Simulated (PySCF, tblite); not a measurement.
# C₅H₁₂N₂SeSi: geometry, infrared bands and NMR shifts

Wanted: the infrared bands and NMR shifts of C₅H₁₂N₂SeSi (`C#C[Si@]([SeH])(NC)N(C)C`), by calculation.

Programs: tblite 0.8.0 and PySCF 2.14.0, with density-fitted response routines of our own. Each step states its level of theory. These are calculated values for one molecule in the gas phase, unless marked as measured. Atoms are numbered from 0 throughout.

## (1) The starting structure

21 atoms, charge 0, multiplicity 1; geometry from: force field or distance geometry start.

Bonds of the start (Å): C0–C1 1.19, C1–Si2 1.84, Si2–Se3 2.28, Si2–N4 1.79, N4–C5 1.45, Si2–N6 1.81, N6–C7 1.47, N6–C8 1.47, C0–H9 1.06, Se3–H10 1.53, N4–H11 1.05, C5–H12 1.12, C5–H13 1.11, C5–H14 1.10, C7–H15 1.12, C7–H16 1.11, C7–H17 1.11, C8–H18 1.11, C8–H19 1.11, C8–H20 1.12.

## (2) Optimising the geometry with GFN2-xTB

Job settings and geometry (Å):

```
{"job": {"kind": "relax", "xc": "GFN2-xTB", "basis": "xTB"}, "charge": 0, "multiplicity": 1}
C     -1.300100     2.412400    -1.729800
C     -0.647200     1.681200    -1.058900
Si     0.370000     0.557000    -0.018700
Se     1.419400     1.816400     1.564500
N      1.585900    -0.243000    -1.062400
C      2.409700    -1.150400    -0.281800
N     -0.691600    -0.687200     0.757200
C     -1.689400    -0.040400     1.622100
C     -1.352200    -1.504700    -0.266300
H     -1.898400     3.062700    -2.321500
H      2.139000     2.611700     0.479700
H      2.204400     0.509000    -1.442200
H      2.965200    -0.599200     0.522400
H      1.796100    -1.948000     0.177300
H      3.152000    -1.631300    -0.943200
H     -2.325900    -0.814500     2.127300
H     -1.197100     0.537500     2.427400
H     -2.359100     0.627200     1.034100
H     -1.967900    -2.293700     0.218000
H     -0.598100    -2.010400    -0.897900
H     -2.023300    -0.875300    -0.907700
```

Started as:

```sh
$ OMP_NUM_THREADS=1 python probes_run.py task.json out
```

This one command runs all jobs of the session in turn.

What it wrote:

```text
step      E/eV     max force
  0    -749.09261    1.953
  1    -749.21660    3.803
  2    -749.32577    1.507
  3    -749.38549    0.445
  4    -749.40273    0.337
  5    -749.42723    0.524
  6    -749.45765    0.595
  7    -749.48966    0.481
  8    -749.50807    0.278
  9    -749.51998    0.231
 10    -749.53196    0.274
 11    -749.54352    0.378
 12    -749.55455    0.331
 13    -749.56499    0.263
 14    -749.57470    0.258
 15    -749.58445    0.272
 16    -749.59344    0.312
 17    -749.59972    0.203
 18    -749.60409    0.171
 19    -749.60782    0.147
 20    -749.61125    0.184
 21    -749.61456    0.155
 22    -749.61749    0.136
 23    -749.61997    0.106
 24    -749.62246    0.157
 25    -749.62543    0.172
 26    -749.62864    0.143
 27    -749.63161    0.134
 28    -749.63445    0.125
 29    -749.63757    0.162
 30    -749.64078    0.154
 31    -749.64371    0.149
 32    -749.64633    0.136
 33    -749.64892    0.123
 34    -749.65197    0.129
 35    -749.65509    0.113
 36    -749.65790    0.102
 37    -749.66062    0.135
 38    -749.66395    0.166
 39    -749.66763    0.155
 40    -749.67117    0.119
 41    -749.67373    0.103
 42    -749.67618    0.112
 43    -749.67879    0.138
 44    -749.68191    0.161
 45    -749.68480    0.160
 46    -749.68803    0.164
 47    -749.69119    0.135
 48    -749.69399    0.148
 49    -749.69615    0.124
 50    -749.69859    0.120
 51    -749.70129    0.116
 52    -749.70359    0.087
 53    -749.70499    0.071
 54    -749.70569    0.096
 55    -749.70634    0.062
 56    -749.70711    0.058
 57    -749.70776    0.051
 58    -749.70804    0.067
 59    -749.70825    0.032
 60    -749.70849    0.027
 61    -749.70866    0.026
 62    -749.70884    0.023
 63    -749.70897    0.021
 64    -749.70910    0.024
 65    -749.70924    0.025
 66    -749.70936    0.024
 67    -749.70946    0.022
 68    -749.70954    0.021
 69    -749.70962    0.023
 70    -749.70973    0.025
 71    -749.70985    0.026
 72    -749.70996    0.027
 73    -749.71005    0.021
 74    -749.71012    0.021
 75    -749.71020    0.017
 76    -749.71027    0.020
 77    -749.71032    0.017
 78    -749.71037    0.018
 79    -749.71043    0.021
 80    -749.71050    0.017
 81    -749.71056    0.013
 82    -749.71060    0.010
 83    -749.71062    0.014
 84    -749.71067    0.020
 85    -749.71073    0.024
 86    -749.71082    0.022
 87    -749.71091    0.024
 88    -749.71098    0.023
 89    -749.71105    0.022
 90    -749.71114    0.025
 91    -749.71121    0.022
 92    -749.71126    0.016
 93    -749.71131    0.020
 94    -749.71135    0.022
 95    -749.71140    0.020
 96    -749.71145    0.015
 97    -749.71148    0.011
 98    -749.71152    0.013
 99    -749.71156    0.016
100    -749.71160    0.014
101    -749.71162    0.012
102    -749.71163    0.008
```

Along the way: (not every step is listed)

| step | energy from step 0 (eV) | largest force (eV/Å) |
| --- | --- | --- |
| 0 | 0.0000 | 1.9525 |
| 1 | -0.1240 | 3.8029 |
| 2 | -0.2332 | 1.5067 |
| 3 | -0.2929 | 0.4453 |
| 4 | -0.3101 | 0.3370 |
| 5 | -0.3346 | 0.5244 |
| 6 | -0.3650 | 0.5953 |
| 7 | -0.3970 | 0.4809 |
| 8 | -0.4155 | 0.2779 |
| 16 | -0.5008 | 0.3121 |
| 24 | -0.5299 | 0.1567 |
| 32 | -0.5537 | 0.1363 |
| 40 | -0.5786 | 0.1187 |
| 48 | -0.6014 | 0.1476 |
| 56 | -0.6145 | 0.0575 |
| 64 | -0.6165 | 0.0238 |
| 72 | -0.6173 | 0.0275 |
| 80 | -0.6179 | 0.0175 |
| 88 | -0.6184 | 0.0233 |
| 96 | -0.6188 | 0.0153 |
| 97 | -0.6189 | 0.0115 |
| 98 | -0.6189 | 0.0128 |
| 99 | -0.6189 | 0.0160 |
| 100 | -0.6190 | 0.0141 |
| 101 | -0.6190 | 0.0119 |
| 102 | -0.6190 | 0.0083 |

Close pairs (by a distance rule), those that changed most:

| bond | before (Å) | after (Å) | change (Å) |
| --- | --- | --- | --- |
| Si2–N6 | 1.810 | 1.714 | -0.096 |
| Se3–H10 | 1.525 | 1.432 | -0.093 |
| Si2–N4 | 1.791 | 1.721 | -0.070 |
| Si2–Se3 | 2.279 | 2.325 | +0.046 |
| N4–H11 | 1.045 | 1.008 | -0.037 |
| N6–C7 | 1.470 | 1.440 | -0.031 |
| C7–H15 | 1.122 | 1.093 | -0.029 |
| C5–H12 | 1.122 | 1.096 | -0.026 |

The final coordinates are the input of the step that follows.

## (3) Vibrational analysis with GFN2-xTB

Job settings and geometry (Å):

```
{"job": {"kind": "ir", "xc": "GFN2-xTB", "basis": "xTB"}, "charge": 0, "multiplicity": 1}
C     -0.974856     2.677385    -2.088470
C     -0.476500     1.874641    -1.345545
Si     0.224233     0.694612    -0.090060
Se     1.030102     1.934381     1.703967
N      1.442063    -0.174952    -0.939725
C      2.351898    -1.087713    -0.284254
N     -0.836368    -0.462901     0.597960
C     -1.689160    -0.173006     1.721133
C     -1.344871    -1.531896    -0.225085
H     -1.398081     3.369672    -2.758722
H      2.209503     2.347527     1.004369
H      1.871508     0.292627    -1.722885
H      3.202951    -0.572080     0.175487
H      1.811544    -1.618812     0.495705
H      2.733206    -1.811513    -1.006380
H     -1.797918    -1.066540     2.342006
H     -1.253544     0.618127     2.331239
H     -2.686719     0.148729     1.398870
H     -1.476133    -2.431440     0.382028
H     -0.639326    -1.739046    -1.023504
H     -2.312451    -1.270859    -0.668606
```

What it wrote:

```text
mode    cm-1     km/mol
  1      40.0      0.21
  2      53.7      0.48
  3      68.1      0.09
  4      77.0      0.17
  5     101.1      0.76
  6     120.9      2.88
  7     126.2      0.91
  8     136.4     15.62
  9     171.1      4.43
 10     191.7      5.78
 11     197.6      0.37
 12     248.3      1.40
 13     256.8      7.34
 14     261.7     12.12
 15     289.0     24.90
 16     325.9     48.36
 17     370.9     13.63
 18     410.9     55.07
 19     513.7    155.93
 20     593.3     13.13
 21     621.1     93.37
 22     677.6     50.49
 23     679.3     23.66
 24     738.7    107.46
 25     824.2    109.17
 26    1038.3    117.62
 27    1058.4      5.24
 28    1064.3     30.42
 29    1090.6      0.82
 30    1108.5      5.38
 31    1128.8      2.32
 32    1151.2     82.88
 33    1208.7     44.93
 34    1307.8     74.29
 35    1357.2     66.05
 36    1416.2      1.06
 37    1417.0      0.45
 38    1428.9      1.12
 39    1468.0      0.90
 40    1481.7      2.74
 41    1488.2      8.04
 42    1495.3      6.92
 43    1496.7      4.06
 44    1505.4      1.19
 45    2106.3    393.33
 46    2204.7     31.62
 47    2902.7     57.87
 48    2906.6     70.40
 49    2907.8     48.62
 50    2954.6     13.47
 51    2958.2    100.96
 52    2979.7     56.89
 53    2999.4     42.87
 54    3034.1     17.76
 55    3055.0     18.89
 56    3353.0      0.11
 57    3452.4      4.88
```

The strongest bands and the atoms that carry them (share of the mass-weighted mode):

| cm⁻¹ | km/mol | atoms |
| --- | --- | --- |
| 514 | 155.9 | H11 73 %, N4 14 % |
| 621 | 93.4 | Si2 30 %, C0 17 %, C1 13 % |
| 739 | 107.5 | Si2 48 %, C7 11 %, C8 10 % |
| 824 | 109.2 | Si2 39 %, N4 27 %, C5 11 % |
| 1038 | 117.6 | H16 24 %, N6 16 %, C7 16 %, C8 16 % |
| 1151 | 82.9 | N4 43 %, C5 35 %, H11 15 % |
| 2106 | 393.3 | H10 99 % |
| 2958 | 101.0 | H18 61 %, H15 25 % |

## (4) Nuclear shieldings: PBE0/pcSseg-1

Settings changed since step 3:

```diff
@@ -1,2 +1,2 @@
-{"job": {"kind": "ir", "xc": "GFN2-xTB", "basis": "xTB"}, "charge": 0, "multiplicity": 1}
+{"job": {"kind": "nmr", "xc": "PBE0", "basis": "pcSseg-1"}, "charge": 0, "multiplicity": 1}
 C     -0.974856     2.677385    -2.088470
```

With the program's defaults for keys left out, this is: GIAO PBE0/pcSseg-1 NMR shielding, non-relativistic, gas phase.

What it wrote:

```text
coarse grid: 79552 points
cycle   1  E = -2997.1552835251  dE = -1.111e-02  |g| = 8.368e-01  |ddm| = 4.281e+00
cycle   2  E = -2997.1401969506  dE =  1.509e-02  |g| = 7.086e-01  |ddm| = 1.177e+00
cycle   3  E = -2997.2248035153  dE = -8.461e-02  |g| = 2.323e-01  |ddm| = 7.854e-01
cycle   4  E = -2997.2353228782  dE = -1.052e-02  |g| = 8.578e-02  |ddm| = 2.417e-01
cycle   5  E = -2997.2369441043  dE = -1.621e-03  |g| = 3.201e-02  |ddm| = 8.019e-02
cycle   6  E = -2997.2371846077  dE = -2.405e-04  |g| = 6.737e-03  |ddm| = 2.664e-02
cycle   7  E = -2997.2371951012  dE = -1.049e-05  |g| = 9.676e-04  |ddm| = 6.378e-03
cycle   8  E = -2997.2371952818  dE = -1.806e-07  |g| = 4.023e-04  |ddm| = 1.322e-03
final grid: 167488 points
cycle   9  E = -2997.2372806656  dE = -1.273e-07  |g| = 5.305e-04  |ddm| = 2.756e-03
cycle  10  E = -2997.2372805929  dE =  7.266e-08  |g| = 7.927e-04  |ddm| = 1.189e-03
cycle  11  E = -2997.2372807318  dE = -1.389e-07  |g| = 9.290e-05  |ddm| = 6.726e-04
cycle  12  E = -2997.2372807339  dE = -2.085e-09  |g| = 3.147e-05  |ddm| = 9.377e-05
cycle  13  E = -2997.2372807341  dE = -2.242e-10  |g| = 1.015e-05  |ddm| = 2.972e-05
converged SCF energy = -2997.2372807341

GIAO shielding tensors (ppm)
atom      isotropic    diamagn.    paramagn.     s11        s22        s33       span
  0 C       87.119     261.493    -174.375      6.399     14.362    240.595    234.196
  1 C       95.651     263.574    -167.923     -7.212      1.243    292.922    300.134
  2 Si     375.383     881.586    -506.203    323.517    383.861    418.770     95.253
  3 Se    2112.117    3003.686    -891.569   1868.449   2007.384   2460.517    592.067
  4 N      225.600     324.328     -98.728    199.044    227.598    250.159     51.115
  5 C      157.712     242.784     -85.072    134.448    152.741    185.947     51.499
  6 N      233.593     329.048     -95.455    209.720    222.367    268.692     58.972
  7 C      147.687     244.062     -96.375    126.613    133.036    183.411     56.797
  8 C      149.414     245.736     -96.322    123.901    137.189    187.151     63.250
  9 H       29.768      33.802      -4.033     24.640     24.722     39.943     15.304
 10 H       31.478      31.342       0.137     22.104     26.171     46.160     24.056
 11 H       31.428      33.281      -1.853     22.655     30.427     41.201     18.546
 12 H       28.961      28.328       0.633     23.181     27.719     35.985     12.803
 13 H       28.982      30.277      -1.295     24.570     28.529     33.848      9.277
 14 H       29.074      27.862       1.212     23.805     26.469     36.949     13.144
 15 H       29.262      28.877       0.386     24.976     26.106     36.705     11.728
 16 H       29.027      30.170      -1.143     21.835     32.169     33.077     11.243
 17 H       29.223      28.693       0.530     24.640     26.607     36.422     11.782
 18 H       29.411      29.882      -0.471     24.858     26.535     36.838     11.980
 19 H       28.147      31.213      -3.066     22.337     28.786     33.317     10.980
 20 H       29.295      29.806      -0.511     24.254     26.939     36.693     12.439
```

Wall time 2 min (1 thread of Arm Neoverse N1, shared host); peak memory 1.1 GiB.

Shifts follow as δ = σ(reference) − σ, with reference shieldings (ppm) from runs at the same level and on the same kind of geometry: ¹H TMS 31.72, ¹³C TMS 186.9, ²⁹Si TMS 349.2, ¹⁵N NH3 267.7, ⁷⁷Se Me2Se 1758. The references are single molecules in the gas phase, so shifts against H2O, NH3, PH3, H3PO4 or CFCl3 are not on the usual liquid scales and can be off by tens of ppm. Atoms listed in one row are averaged.

| atoms | environment | σ (ppm) | δ (ppm) |
| --- | --- | --- | --- |
| C0 | terminal alkyne carbon | 87.1 | 99.8 |
| C1 | alkyne carbon | 95.7 | 91.3 |
| C7, C8 | methyl carbon bonded to N | 148.6 | 38.4 |
| C5 | methyl carbon bonded to N | 157.7 | 29.2 |
| H12, H13, H14 | hydrogen on a methyl carbon bonded to N | 29.01 | 2.71 |
| H15, H16, H17, H18, H19, H20 | hydrogen on a methyl carbon bonded to N | 29.06 | 2.66 |
| H9 | hydrogen on a terminal alkyne carbon | 29.77 | 1.95 |
| H11 | hydrogen on a nitrogen bonded to C, Si | 31.43 | 0.29 |
| H10 | hydrogen on a selenium bonded to Si | 31.48 | 0.24 |
| Si2 | silicon bonded to C, 2 N, Se | 375.4 | -26.2 |
| Se3 | selenium bonded to Si, H | 2112 | -354 |
| N4 | nitrogen bonded to C, Si, H | 225.6 | 42.1 |
| N6 | nitrogen bonded to 2 C, Si | 233.6 | 34.1 |

Charges from the same density, by scheme (e):

| atoms | Mulliken | IAO | Hirshfeld | ESP fit |
| --- | --- | --- | --- | --- |
| C0 | -0.23 | -0.19 | -0.09 | -0.37 |
| C1 | -0.16 | -0.35 | -0.17 | -0.06 |
| Si2 | 1.21 | 1.13 | 0.40 | 0.17 |
| Se3 | -0.48 | -0.28 | -0.11 | -0.37 |
| N4 | -0.69 | -0.67 | -0.23 | -0.58 |
| C5 | -0.10 | -0.30 | -0.07 | -0.04 |
| N6 | -0.80 | -0.50 | -0.17 | 0.19 |
| C7, C8 | -0.08 | -0.30 | -0.07 | -0.45 |

Mayer bond orders: C0–C1 2.56, C1–Si2 0.82, Si2–Se3 0.88, Si2–N4 1.03, N4–C5 0.96, Si2–N6 0.97, N6–C7 0.97, N6–C8 0.95.

## (5) Summary of results

| quantity | value |
| --- | --- |
| strongest single infrared mode (GFN2-xTB) | 2106 cm⁻¹, 393 km/mol |
| zero-point energy (GFN2-xTB) | 101.0 kcal/mol |
| ¹³C shifts against TMS (PBE0/pcSseg-1, means over atoms taken as alike) | 99.8, 91.3, 38.4, 29.2 ppm |
| ¹H shifts against TMS (PBE0/pcSseg-1, means over atoms taken as alike) | 2.71, 2.66, 1.95, 0.29, 0.24 ppm |
| ²⁹Si shifts against TMS (PBE0/pcSseg-1) | -26.2 ppm |
| ⁷⁷Se shifts against Me2Se (PBE0/pcSseg-1) | -354 ppm |
| ¹⁵N shifts against NH3 (PBE0/pcSseg-1) | 42.1, 34.1 ppm |

**Reading.** The optimisation took 102 steps and gained 0.619 eV; among the close pairs (by a distance rule), Si2–N6 changed most, from 1.810 to 1.714 Å. No mode is imaginary among the 57: a minimum at this level. The strongest single mode, at 2106 cm⁻¹, moves mainly H10. GFN2-xTB is a fitted tight-binding method: band positions and strengths are rough. Its intensities can rank the bands wrongly. At PBE0/pcSseg-1: Shielding is most anisotropic at Se3 (span 592 ppm, paramagnetic term -892 ppm). Spin-orbit coupling is left out, which matters for shieldings and couplings at and beside the heavy atoms.
